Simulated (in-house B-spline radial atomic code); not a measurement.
# Og⁶⁹⁺: excited configurations

Wanted: excitation energies of Og⁶⁹⁺ as differences of total energies (ΔSCF).

Method: Dirac-Hartree-Fock, average of configuration, Fermi nucleus, basis-set limit. Code: in-house B-spline radial atomic code version 1.

## 1. What is computed

| Item | Value |
| --- | --- |
| element | oganesson (Z = 118) |
| charge | +69 |
| electrons | 49 |
| configuration | [Kr] 4d10 4f3 |
| Hamiltonian | Dirac-Coulomb |
| nucleus | Fermi, rms radius 6.135 fm |

The outer shells:

[Kr] 4d10 4f3
```
[Kr] core
4d [↑↓][↑↓][↑↓][↑↓][↑↓]
4f [↑ ][↑ ][↑ ][  ][  ][  ][  ]
```

The boxes draw the filling by Hund's rule, which heavy ions in jj coupling don't follow; these runs average over all states of the configuration.

The configuration is taken from the isoelectronic series, and need not be the lowest at this charge.

The run's settings:

```ini
Z = 118
electrons = 49.0
configuration = [Kr] 4d10 4f3
hamiltonian = dirac
method = hf
spin_polarised = False
nucleus = fermi
rms_radius = 6.1351936736526005
mass_number = 295
atomic_mass = 295.216178
speed_of_light = 137.035999084
```

From the earlier run of the reference: total energy -50884.519026 hartree. Levels, eight at most:

| orbital | occupation | energy (eV) | <r> (bohr) |
| --- | --- | --- | --- |
| 3d5/2 | 6 | -11122.3 | 0.1027 |
| 4s1/2 | 2 | -7414.25 | 0.2000 |
| 4p1/2 | 2 | -7157.53 | 0.1942 |
| 4p3/2 | 4 | -5956.65 | 0.2324 |
| 4d3/2 | 4 | -5555.39 | 0.2208 |
| 4d5/2 | 6 | -5362.26 | 0.2303 |
| 4f5/2 | 1.28571 | -4917.31 | 0.2052 |
| 4f7/2 | 1.71429 | -4855.87 | 0.2094 |

## 2. [Kr] 4d9 4f3 7d1

Changes to the settings of step 1:

```diff
@@ -2,3 +2,3 @@
 electrons = 49.0
-configuration = [Kr] 4d10 4f3
+configuration = [Kr] 4d9 4f3 7d1
 hamiltonian = dirac
```

The program writes no log. Results of the run, from its result record (rounded, main fields):

```text
status: converged
scf [iteration, energy, orbital gradient]:
  - [1, -50552.3226439, 18.2]
  - [2, -50737.3982329, 1.91]
  - [3, -50740.8945673, 0.805]
  - [4, -50741.5240486, 0.338]
  - [5, -50741.6581366, 0.055]
  - [6, -50741.6614432, 0.000404]
  - [7, -50741.6614434, 1.09e-05]
  - [8, -50741.6614434, 1.11e-07]
energy [hartree]: {"total": -50741.6614434, "kinetic": 79324.8363948, "nuclear": -138689.003133, "coulomb": 9190.25740352, "exact_exchange": -567.752109107}
breit [hartree]: {"gaunt": 105.9594, "retardation": -10.25401, "frequency_dependence": -3.189672}
qed [hartree]: {"uehling": -46.67687, "wichmann_kroll": 3.015105}
recoil [hartree]: 0.04303742
orbitals [hartree, bohr; first row names the columns]:
  - ["name", "occ", "eps", "<r>"]
  - ["1s1/2", 2.0, -8337.4364, 0.0088233]
  - ["2s1/2", 2.0, -1869.716, 0.036106]
  - ["2p1/2", 2.0, -1832.9389, 0.027421]
  - ["2p3/2", 4.0, -1289.2443, 0.041932]
  - ["3s1/2", 2.0, -618.35877, 0.096158]
  - ["3p1/2", 2.0, -599.41995, 0.088209]
  - ["3p3/2", 4.0, -463.63631, 0.11315]
  - ["3d3/2", 4.0, -433.35824, 0.096249]
  - ["3d5/2", 6.0, -411.85194, 0.10277]
  - ["4s1/2", 2.0, -274.88261, 0.19958]
  - ["4p1/2", 2.0, -265.44236, 0.1938]
  - ["4p3/2", 4.0, -221.05688, 0.23176]
  - ["4d3/2", 3.6, -206.51607, 0.21995]
  - ["4d5/2", 5.4, -199.36525, 0.22928]
  - ["4f5/2", 1.2857, -183.12862, 0.20429]
  - ["4f7/2", 1.7143, -180.8492, 0.20846]
  - ["7d3/2", 0.4, -57.564007, 0.87136]
  - ["7d5/2", 0.6, -56.56219, 0.88755]
sum_r [bohr^k]: {"-1": 1176.897, "1": 7.380142, "2": 2.194084}
energy_minus_base [hartree]: 142.857582
```

Wall time 0.91 s (1 thread, shared host).

energy_minus_base is the energy less that of the reference run.

Radial density 4πr²n(r) and radial functions P(r) = rR(r):

| r (bohr) | 4πr²n | 4d5/2 | 4f7/2 | 7d5/2 |
| --- | --- | --- | --- | --- |
| 0.00111 | 115.1 | 0.0002 | 0.0000 | 0.0001 |
| 0.00169 | 157.7 | 0.0005 | 0.0000 | 0.0002 |
| 0.00256 | 199.4 | 0.0017 | 0.0000 | 0.0007 |
| 0.00389 | 227.1 | 0.0054 | 0.0000 | 0.0022 |
| 0.00590 | 225.5 | 0.0165 | 0.0002 | 0.0069 |
| 0.00896 | 198.4 | 0.0489 | 0.0011 | 0.0203 |
| 0.0136 | 186.3 | 0.1359 | 0.0051 | 0.0561 |
| 0.0207 | 221.6 | 0.3464 | 0.0215 | 0.1419 |
| 0.0314 | 236.7 | 0.7588 | 0.0828 | 0.3049 |
| 0.0477 | 199.5 | 1.3217 | 0.2796 | 0.5051 |
| 0.0724 | 231.2 | 1.5079 | 0.7771 | 0.4839 |
| 0.110 | 181.3 | 0.3910 | 1.6451 | -0.1085 |
| 0.167 | 121.5 | -1.7114 | 2.3524 | -0.6707 |
| 0.253 | 97.53 | -2.2729 | 1.9206 | 0.2833 |
| 0.385 | 11.50 | -0.8747 | 0.6790 | 0.4764 |
| 0.584 | 0.9998 | -0.0788 | 0.0682 | -0.9756 |
| 0.887 | 1.641 | -0.0008 | 0.0010 | 1.2515 |
| 1.35 | 0.2693 | 0.0000 | 0.0000 | 0.5383 |
| 2.05 | 6.818e-05 | 0.0000 | 0.0000 | 0.0089 |
| 3.11 | 3.277e-09 | 0.0000 | 0.0000 | 0.0001 |

On the record's full grid the radial density has clear maxima near r = 0.0048, 0.025, 0.072, 0.21, 0.89 bohr.

X-ray form factor of the spherical density:

| sinθ/λ (1/Å) | f (electrons) |
| --- | --- |
| 0 | 49.000 |
| 0.1 | 48.840 |
| 0.2 | 48.380 |
| 0.3 | 47.673 |
| 0.4 | 46.787 |
| 0.6 | 44.701 |
| 0.8 | 42.342 |
| 1 | 39.680 |
| 1.4 | 33.659 |
| 1.8 | 27.917 |
| 2.5 | 20.388 |
| 4 | 13.303 |
| 6 | 8.354 |

## 3. Configuration [Kr] 4d10 4f2 8g1

Changes to the settings of step 2:

```diff
@@ -2,3 +2,3 @@
 electrons = 49.0
-configuration = [Kr] 4d9 4f3 7d1
+configuration = [Kr] 4d10 4f2 8g1
 hamiltonian = dirac
```

Results of the run:

```text
status: converged
scf [iteration, energy, orbital gradient]:
  - [1, -50560.953194, 15.7]
  - [2, -50741.015288, 1.51]
  - [3, -50743.9509863, 0.639]
  - [4, -50744.4903236, 0.275]
  - [5, -50744.6090407, 0.0387]
  - [6, -50744.6115551, 0.000347]
  - [7, -50744.6115553, 1.2e-05]
  - [8, -50744.6115553, 8.07e-08]
energy [hartree]: {"total": -50744.6115553, "kinetic": 79335.0481691, "nuclear": -138680.593877, "coulomb": 9172.48115951, "exact_exchange": -571.54700736}
breit [hartree]: {"gaunt": 106.0942, "retardation": -10.26898, "frequency_dependence": -3.19251}
qed [hartree]: {"uehling": -46.67533, "wichmann_kroll": 3.015012}
recoil [hartree]: 0.04309357
orbitals [hartree, bohr; first row names the columns]:
  - ["name", "occ", "eps", "<r>"]
  - ["1s1/2", 2.0, -8337.4994, 0.0088233]
  - ["2s1/2", 2.0, -1869.9172, 0.036109]
  - ["2p1/2", 2.0, -1833.0903, 0.027424]
  - ["2p3/2", 4.0, -1289.5036, 0.041939]
  - ["3s1/2", 2.0, -618.93746, 0.096168]
  - ["3p1/2", 2.0, -599.96545, 0.088221]
  - ["3p3/2", 4.0, -464.21932, 0.11315]
  - ["3d3/2", 4.0, -433.91178, 0.096157]
  - ["3d5/2", 6.0, -412.42427, 0.10265]
  - ["4s1/2", 2.0, -275.44845, 0.19951]
  - ["4p1/2", 2.0, -266.04463, 0.19373]
  - ["4p3/2", 4.0, -221.59702, 0.2316]
  - ["4d3/2", 4.0, -206.91641, 0.21992]
  - ["4d5/2", 6.0, -199.74961, 0.22927]
  - ["4f5/2", 0.85714, -183.71821, 0.20408]
  - ["4f7/2", 1.1429, -181.42937, 0.20824]
  - ["8g7/2", 0.44444, -39.469813, 1.1838]
  - ["8g9/2", 0.55556, -39.372111, 1.1873]
sum_r [bohr^k]: {"-1": 1176.826, "1": 7.701222, "2": 2.923309}
energy_minus_base [hartree]: 139.90747
```

Wall time 1 s (1 thread, shared host).

## 4. [Kr] 4d9 4f3 8d1

Changes to the settings of step 3:

```diff
@@ -2,3 +2,3 @@
 electrons = 49.0
-configuration = [Kr] 4d10 4f2 8g1
+configuration = [Kr] 4d9 4f3 8d1
 hamiltonian = dirac
```

Results of the run:

```text
status: converged
scf [iteration, energy, orbital gradient]:
  - [1, -50537.9149105, 18.2]
  - [2, -50723.3743903, 1.89]
  - [3, -50726.8094245, 0.8]
  - [4, -50727.429733, 0.337]
  - [5, -50727.5625028, 0.0544]
  - [6, -50727.5657081, 0.00041]
  - [7, -50727.5657083, 1.1e-05]
  - [8, -50727.5657083, 1.07e-07]
energy [hartree]: {"total": -50727.5657083, "kinetic": 79310.3120722, "nuclear": -138643.868639, "coulomb": 9173.64575736, "exact_exchange": -567.654899102}
breit [hartree]: {"gaunt": 105.9461, "retardation": -10.25146, "frequency_dependence": -3.189656}
qed [hartree]: {"uehling": -46.6772, "wichmann_kroll": 3.015126}
recoil [hartree]: 0.04302552
orbitals [hartree, bohr; first row names the columns]:
  - ["name", "occ", "eps", "<r>"]
  - ["1s1/2", 2.0, -8337.8213, 0.0088233]
  - ["2s1/2", 2.0, -1870.0959, 0.036106]
  - ["2p1/2", 2.0, -1833.3209, 0.027421]
  - ["2p3/2", 4.0, -1289.6215, 0.041931]
  - ["3s1/2", 2.0, -618.71401, 0.096156]
  - ["3p1/2", 2.0, -599.77806, 0.088206]
  - ["3p3/2", 4.0, -463.98527, 0.11314]
  - ["3d3/2", 4.0, -433.7131, 0.096245]
  - ["3d5/2", 6.0, -412.20434, 0.10276]
  - ["4s1/2", 2.0, -275.20565, 0.19957]
  - ["4p1/2", 2.0, -265.76664, 0.19378]
  - ["4p3/2", 4.0, -221.37156, 0.23173]
  - ["4d3/2", 3.6, -206.83301, 0.21992]
  - ["4d5/2", 5.4, -199.67979, 0.22925]
  - ["4f5/2", 1.2857, -183.45042, 0.20425]
  - ["4f7/2", 1.7143, -181.16987, 0.20842]
  - ["8d3/2", 0.4, -43.25828, 1.1725]
  - ["8d5/2", 0.6, -42.60571, 1.1911]
sum_r [bohr^k]: {"-1": 1176.515, "1": 7.682077, "2": 2.892016}
energy_minus_base [hartree]: 156.953317
```

Run time: 0.9 s. Hardware: 1 thread, shared host.

## 5. [Kr] 4d10 4f2 7g1

Changes to the settings of step 4:

```diff
@@ -2,3 +2,3 @@
 electrons = 49.0
-configuration = [Kr] 4d9 4f3 8d1
+configuration = [Kr] 4d10 4f2 7g1
 hamiltonian = dirac
```

Results of the run:

```text
status: converged
scf [iteration, energy, orbital gradient]:
  - [1, -50573.2578218, 15.7]
  - [2, -50753.2265515, 1.51]
  - [3, -50756.1698367, 0.639]
  - [4, -50756.7103341, 0.274]
  - [5, -50756.8292286, 0.0387]
  - [6, -50756.8317544, 0.000346]
  - [7, -50756.8317546, 1.2e-05]
  - [8, -50756.8317546, 7.9e-08]
energy [hartree]: {"total": -50756.8317546, "kinetic": 79347.2129019, "nuclear": -138721.471873, "coulomb": 9189.0481619, "exact_exchange": -571.620945308}
breit [hartree]: {"gaunt": 106.0946, "retardation": -10.26921, "frequency_dependence": -3.192418}
qed [hartree]: {"uehling": -46.67522, "wichmann_kroll": 3.015004}
recoil [hartree]: 0.04311654
orbitals [hartree, bohr; first row names the columns]:
  - ["name", "occ", "eps", "<r>"]
  - ["1s1/2", 2.0, -8337.152, 0.0088233]
  - ["2s1/2", 2.0, -1869.568, 0.036109]
  - ["2p1/2", 2.0, -1832.7417, 0.027424]
  - ["2p3/2", 4.0, -1289.1539, 0.041939]
  - ["3s1/2", 2.0, -618.58546, 0.096168]
  - ["3p1/2", 2.0, -599.61371, 0.088221]
  - ["3p3/2", 4.0, -463.86779, 0.11316]
  - ["3d3/2", 4.0, -433.56022, 0.096158]
  - ["3d5/2", 6.0, -412.07269, 0.10265]
  - ["4s1/2", 2.0, -275.1088, 0.19952]
  - ["4p1/2", 2.0, -265.70423, 0.19374]
  - ["4p3/2", 4.0, -221.26613, 0.23163]
  - ["4d3/2", 4.0, -206.58324, 0.21995]
  - ["4d5/2", 6.0, -199.41866, 0.2293]
  - ["4f5/2", 0.85714, -183.3811, 0.20411]
  - ["4f7/2", 1.1429, -181.09305, 0.20827]
  - ["7g7/2", 0.44444, -51.716017, 0.86824]
  - ["7g9/2", 0.55556, -51.572119, 0.87142]
sum_r [bohr^k]: {"-1": 1177.173, "1": 7.386031, "2": 2.190262}
energy_minus_base [hartree]: 127.687271
```

Run time: 0.92 s. Hardware: 1 thread, shared host.

## 6. [Kr] 4d10 4f2 6g1

Changes to the settings of step 5:

```diff
@@ -2,3 +2,3 @@
 electrons = 49.0
-configuration = [Kr] 4d10 4f2 7g1
+configuration = [Kr] 4d10 4f2 6g1
 hamiltonian = dirac
```

Results of the run:

```text
status: converged
scf [iteration, energy, orbital gradient]:
  - [1, -50592.2864891, 15.7]
  - [2, -50772.0700052, 1.51]
  - [3, -50775.0325254, 0.639]
  - [4, -50775.5759394, 0.274]
  - [5, -50775.6952693, 0.0388]
  - [6, -50775.6978244, 0.000343]
  - [7, -50775.6978245, 1.2e-05]
  - [8, -50775.6978245, 8.19e-08]
energy [hartree]: {"total": -50775.6978246, "kinetic": 79365.9186046, "nuclear": -138784.538731, "coulomb": 9214.71222365, "exact_exchange": -571.789922152}
breit [hartree]: {"gaunt": 106.0954, "retardation": -10.26967, "frequency_dependence": -3.192253}
qed [hartree]: {"uehling": -46.67502, "wichmann_kroll": 3.014991}
recoil [hartree]: 0.04315075
orbitals [hartree, bohr; first row names the columns]:
  - ["name", "occ", "eps", "<r>"]
  - ["1s1/2", 2.0, -8336.616, 0.0088233]
  - ["2s1/2", 2.0, -1869.0286, 0.036109]
  - ["2p1/2", 2.0, -1832.2033, 0.027424]
  - ["2p3/2", 4.0, -1288.6137, 0.041939]
  - ["3s1/2", 2.0, -618.04012, 0.096168]
  - ["3p1/2", 2.0, -599.069, 0.088221]
  - ["3p3/2", 4.0, -463.32259, 0.11316]
  - ["3d3/2", 4.0, -433.01556, 0.096158]
  - ["3d5/2", 6.0, -411.5278, 0.10266]
  - ["4s1/2", 2.0, -274.58207, 0.19955]
  - ["4p1/2", 2.0, -265.17639, 0.19377]
  - ["4p3/2", 4.0, -220.75628, 0.23168]
  - ["4d3/2", 4.0, -206.06956, 0.22]
  - ["4d5/2", 6.0, -198.90926, 0.22936]
  - ["4f5/2", 0.85714, -182.86083, 0.20417]
  - ["4f7/2", 1.1429, -180.57419, 0.20834]
  - ["6g7/2", 0.44444, -70.625636, 0.59536]
  - ["6g9/2", 0.55556, -70.405337, 0.5982]
sum_r [bohr^k]: {"-1": 1177.707, "1": 7.114018, "2": 1.735249}
energy_minus_base [hartree]: 108.821201
```

It took 0.9 s on 1 thread, shared host.

## 7. All configurations in order

| net move | configuration | energy above the reference (eV) | largest <r> (bohr) |
| --- | --- | --- | --- |
| 4f → 6g | [Kr] 4d10 4f2 6g1 | 2961.18 | 0.598 |
| 4f → 7g | [Kr] 4d10 4f2 7g1 | 3474.55 | 0.871 |
| 4f → 8g | [Kr] 4d10 4f2 8g1 | 3807.08 | 1.19 |
| 4d → 7d | [Kr] 4d9 4f3 7d1 | 3887.35 | 0.888 |
| 4d → 8d | [Kr] 4d9 4f3 8d1 | 4270.92 | 1.19 |

Quantum defects of the promoted electron, δ = n − ζ/√(−2ε) with ζ = 70 and ε its orbital energy in hartree:

| promotion | δ |
| --- | --- |
| 4f → 6g | 0.105 |
| 4f → 7g | 0.112 |
| 4f → 8g | 0.116 |
| 4d → 7d | 0.442 |
| 4d → 8d | 0.440 |

What this shows: The lowest of them is 4f → 6g at 2961.18 eV and the highest 4d → 8d at 4270.92 eV. Two partly filled shells share a symmetry and can mix in the average, which may lower the energy, for: 4d → 7d; 4d → 8d. These are averages over configurations, without correlation, not spectroscopic levels.
